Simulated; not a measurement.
# Cu12CO: the cost of one run

Program: an electronic-structure code. Level of theory: DFT PBE, scalar-relativistic, plane waves, PAW. These are calculated values, not measurements.

5 further runs of the same task are left out: 1 that didn't finish, 4 set aside as unsound or not needed.

## Step 1: The starting structure

The structure is cubic, space group Fm-3m (No. 225). The conventional cell has a = 3.629 Å, b = 3.629 Å, c = 3.629 Å, α = 90.00°, β = 90.00°, γ = 90.00°. Cu (site symmetry m-3m) is surrounded by 12 Cu at 2.57 Å.

Coordinates:

```
CELL_PARAMETERS angstrom
0.00000 1.81442 1.81442
1.81442 0.00000 1.81442
1.81442 1.81442 0.00000
ATOMIC_POSITIONS crystal
Cu 0.00000 0.00000 0.00000
```

It is the result of an earlier relaxation at this level (volume 11.95 Å³/atom; gap on the mesh: none (metal)).

## Step 3: Setting up the map

Atoms count from 1 in the order of the input.

CO is moved over the surface cell; relaxed at each place: the height of the adsorbate's atoms; substrate rigid; the origin of the map has the adsorbate above Cu9.

The axes are (1) position of C13 along the first surface vector, from above Cu9: 6 values from 0.000 to 0.833, periodic; (2) position of C13 along the second surface vector, from above Cu9: 6 values from 0.000 to 0.833, periodic.

Relaxed at each point: the height of the adsorbate's atoms; substrate rigid. Points are written as (first, second).

The two vectors of the plane (Å): (2.566, 0.000, 0.000); (-1.283, 2.222, 0.000).

(The set-up runs are not shown.)

## Step 4: Grid point (0/6, 2/6) of the map's two axes

input.yaml

```yaml
crystal:
  lattice:
    - [5.1319544646, 0.0, 0.0]
    - [-2.5659772323, 4.4444029374, 0.0]
    - [0.0, 0.0, 20.7715701967]
  atoms:
    - { symbol: Cu, position: [0.3333333333, 0.1666666667, 0.1925709016] }
    - { symbol: Cu, position: [0.3333333333, 0.6666666667, 0.1925709016] }
    - { symbol: Cu, position: [0.8333333333, 0.1666666667, 0.1925709016] }
    - { symbol: Cu, position: [0.8333333333, 0.6666666667, 0.1925709016] }
    - { symbol: Cu, position: [0.1666666667, 0.3333333333, 0.2917779946] }
    - { symbol: Cu, position: [0.1666666667, 0.8333333333, 0.2917779946] }
    - { symbol: Cu, position: [0.6666666667, 0.3333333333, 0.2917779946] }
    - { symbol: Cu, position: [0.6666666667, 0.8333333333, 0.2917779946] }
    - { symbol: Cu, position: [0.0, 0.0, 0.3909945238] }
    - { symbol: Cu, position: [0.0, 0.5, 0.3909945238] }
    - { symbol: Cu, position: [0.5, 0.0, 0.3909945238] }
    - { symbol: Cu, position: [0.5, 0.5, 0.3909945238] }
    - { symbol: C, position: [0.0, 0.1666666667, 0.4706879241] }
    - { symbol: O, position: [0.0, 0.1666666667, 0.5260520583] }
basis:
  ecutwfc: 420
kpoints:
  mp_grid: { grid: [6, 6, 1] }
hamiltonian:
  xc: pbe
  pseudopotentials: { kind: paw, paw: { folder: soft_1 } }
scf:
  occupations: { method: gaussian, width: 0.1 }
output:
  forces: true
  eigenvalues: true
relax:
  adjacent_minimum: "off"
  f_tol: 0.025
  max_steps: 16
  constraints:
    - { sites: [0, 1, 2, 3, 4, 5, 6, 7, 8, 9, 10, 11] }
    - { sites: [12, 13], fix: xy }
efield:
  axis: 3
  dipole_correction: true
  ramp_width: 0.04
```

Started as:

```bash
$ dft run input.yaml --threads 4 --pin off --max-ram 12288MiB --backend cpu --events-out ev --progress --plain --runs-dir out
```

What time and memory should one allow on 4 threads of Arm Neoverse N1, shared host?

About 4.6 min, with a peak of 2.1 GiB.
